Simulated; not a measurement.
# C₂H₈BrNO₂Si: taking an electron away

An exercise on one series of results from a longer session: the logs are not shown, and one member is left open.

The runs use an electronic-structure code, Gaussian basis; unrestricted cation, the program's frozen cores in correlated methods.

Plan: UKS PBE-D4/def2-TZVPP; UKS r2SCAN-D4/def2-TZVPP; UKS PBE0-D4/def2-TZVPP; UKS B3LYP-D4/def2-TZVPP; UKS wB97X-V/def2-TZVPP; UKS wB97M-V/def2-TZVPP; UKS B2PLYP/def2-TZVPP; UHF-CCSD(T)/def2-TZVPP; UHF-MP2/def2-QZVPP; extrapolation to the limit; then −ε(HOMO) from the neutral's earlier runs with LDA (SPW92), PBE-D4, revPBE-D4, BLYP-D4, r2SCAN-D4, B97M-V, PBE0-D4, B3LYP-D4, r2SCANh-D4, r2SCAN0-D4, HSE06-D4, BHLYP-D4, CAM-B3LYP-D4, LC-ωPBE, ωB97X-V, ωB97M-V.

### The geometry

The geometry comes from an earlier relaxation with PBE0-D4 in a triple-zeta def2 set; it is a stationary point, not always the lowest conformer.

SMILES `CN(C)[Si](O)(O)Br`, 15 atoms, charge 0, spin multiplicity 1.

Atoms are counted from 1 here; the program's logs count them from 0.

Bond lengths: C1–N2 1.446 Å, C1–H8 1.096 Å, C1–H9 1.098 Å, C1–H10 1.090 Å, N2–C3 1.446 Å, N2–Si4 1.682 Å, C3–H11 1.090 Å, C3–H12 1.096 Å, C3–H13 1.098 Å, Si4–O5 1.629 Å, Si4–O6 1.629 Å, Si4–Br7 2.260 Å, O5–H14 0.958 Å, O6–H15 0.958 Å. Angles: N2–C1–H8 110.1°, N2–C1–H9 111.7°, N2–C1–H10 110.5°, H8–C1–H9 107.8°, H8–C1–H10 108.0°, H9–C1–H10 108.6°, C1–N2–C3 113.7°, C1–N2–Si4 122.2°, C3–N2–Si4 122.1°, N2–C3–H11 110.5°, N2–C3–H12 110.2°, N2–C3–H13 111.7°, H11–C3–H12 108.0°, H11–C3–H13 108.6°, H12–C3–H13 107.8°, N2–Si4–O5 107.8°, N2–Si4–O6 107.8°, N2–Si4–Br7 115.3° and more.

As a file:

```xyz
15
C2H8BrNO2Si
C     0.4540    0.5794    1.5780
N     0.2652   -0.1922    0.3702
C     1.3702   -1.0733    0.0661
Si   -0.9044    0.2038   -0.7722
O    -1.1653   -1.1137   -1.6935
O    -2.2049    0.7756    0.0243
Br   -0.3247    1.8395   -2.2204
H     0.5924   -0.0893    2.4355
H     1.3377    1.2280    1.5113
H    -0.4190    1.2013    1.7742
H     1.1619   -1.6501   -0.8345
H     1.5287   -1.7785    0.8903
H     2.3043   -0.5157   -0.0838
H    -1.3364   -0.9603   -2.6238
H    -2.6815    1.4950   -0.3923
```

Set-up of the first run:

Input file in.yaml:

```yaml
crystal:
  periodic: [false, false, false]
  atoms:
    - {symbol: C, position_ang: [0.453962, 0.579447, 1.578018]}
    - {symbol: N, position_ang: [0.265154, -0.192178, 0.370212]}
    - {symbol: C, position_ang: [1.370160, -1.073310, 0.066106]}
    - {symbol: Si, position_ang: [-0.904398, 0.203773, -0.772219]}
    - {symbol: O, position_ang: [-1.165339, -1.113676, -1.693461]}
    - {symbol: O, position_ang: [-2.204858, 0.775580, 0.024315]}
    - {symbol: Br, position_ang: [-0.324708, 1.839456, -2.220384]}
    - {symbol: H, position_ang: [0.592387, -0.089321, 2.435504]}
    - {symbol: H, position_ang: [1.337685, 1.227981, 1.511339]}
    - {symbol: H, position_ang: [-0.418962, 1.201303, 1.774175]}
    - {symbol: H, position_ang: [1.161902, -1.650128, -0.834498]}
    - {symbol: H, position_ang: [1.528732, -1.778518, 0.890251]}
    - {symbol: H, position_ang: [2.304325, -0.515746, -0.083817]}
    - {symbol: H, position_ang: [-1.336445, -0.960307, -2.623836]}
    - {symbol: H, position_ang: [-2.681496, 1.495042, -0.392306]}
basis:
  gaussian: {orbitals: def2-TZVPP}
total_charge: 1
magnetization: {spin_polarized: true, initial_magnetization: 1}
hamiltonian: {xc: pbe, dispersion: d4}
```

Among the steps run: Cation, UKS PBE-D4/def2-TZVPP; Cation, UKS r2SCAN-D4/def2-TZVPP; Cation, UKS PBE0-D4/def2-TZVPP; Cation, UKS B3LYP-D4/def2-TZVPP; Cation, UKS wB97X-V/def2-TZVPP; Cation, UKS wB97M-V/def2-TZVPP; Cation, UKS B2PLYP (frozen core)/def2-TZVPP; Cation, UHF-CCSD(T)/def2-TZVPP; Cation, UHF-MP2/def2-QZVPP.

One table of the session follows, with a row left open; its other results are not shown here.

Orbital estimates, from the neutral's runs:

| functional | −ε(HOMO) (eV) |
| --- | --- |
| LDA (SPW92) | 5.60 |
| PBE-D4 | 5.48 |
| revPBE-D4 | 5.43 |
| BLYP-D4 | 5.36 |
| r2SCAN-D4 | 5.72 |
| B97M-V | 5.85 |
| PBE0-D4 | 6.79 |
| B3LYP-D4 | ? |
| r2SCANh-D4 | 6.21 |
| r2SCAN0-D4 | 6.96 |
| HSE06-D4 | 6.39 |
| BHLYP-D4 | 8.04 |
| CAM-B3LYP-D4 | 8.16 |
| LC-ωPBE | 9.49 |
| ωB97X-V | 9.16 |
| ωB97M-V | 9.07 |

Estimate the missing values for B3LYP-D4.

Worked estimate for «−ε(HOMO) (eV)». Against the share of exact exchange, BLYP-D4 (0, 5.36), BHLYP-D4 (0.5, 8.04) give a slope of 5.36 per unit share; at 0.2 the line stands at 6.43.

**Answer.** −ε(HOMO) (eV): 6.57. In «−ε(HOMO) (eV)» the line misses by -0.14.

Time and hardware: 28 of the runs behind this (inputs of 15 atoms) took 1.8 s to 3.8 min of wall time each (median 4.1 s), on one NVIDIA H100 GPU, with 3 threads (processor not recorded). Among them: revPBE-D4/def2-TZVPP single point, 1.9 s; LC-wPBE/def2-TZVPP single point, 2.9 s; wB97M-V/def2-TZVPP single point, 3.8 s; B97M-V/def2-TZVPP single point, 4.6 s; B3LYP-D4/def2-TZVPP, 5.5 s; CCSD(T)/def2-TZVPP, 3.8 min. Each time covers all that its run computed. Some GPUs were shared, and the program was a development build.
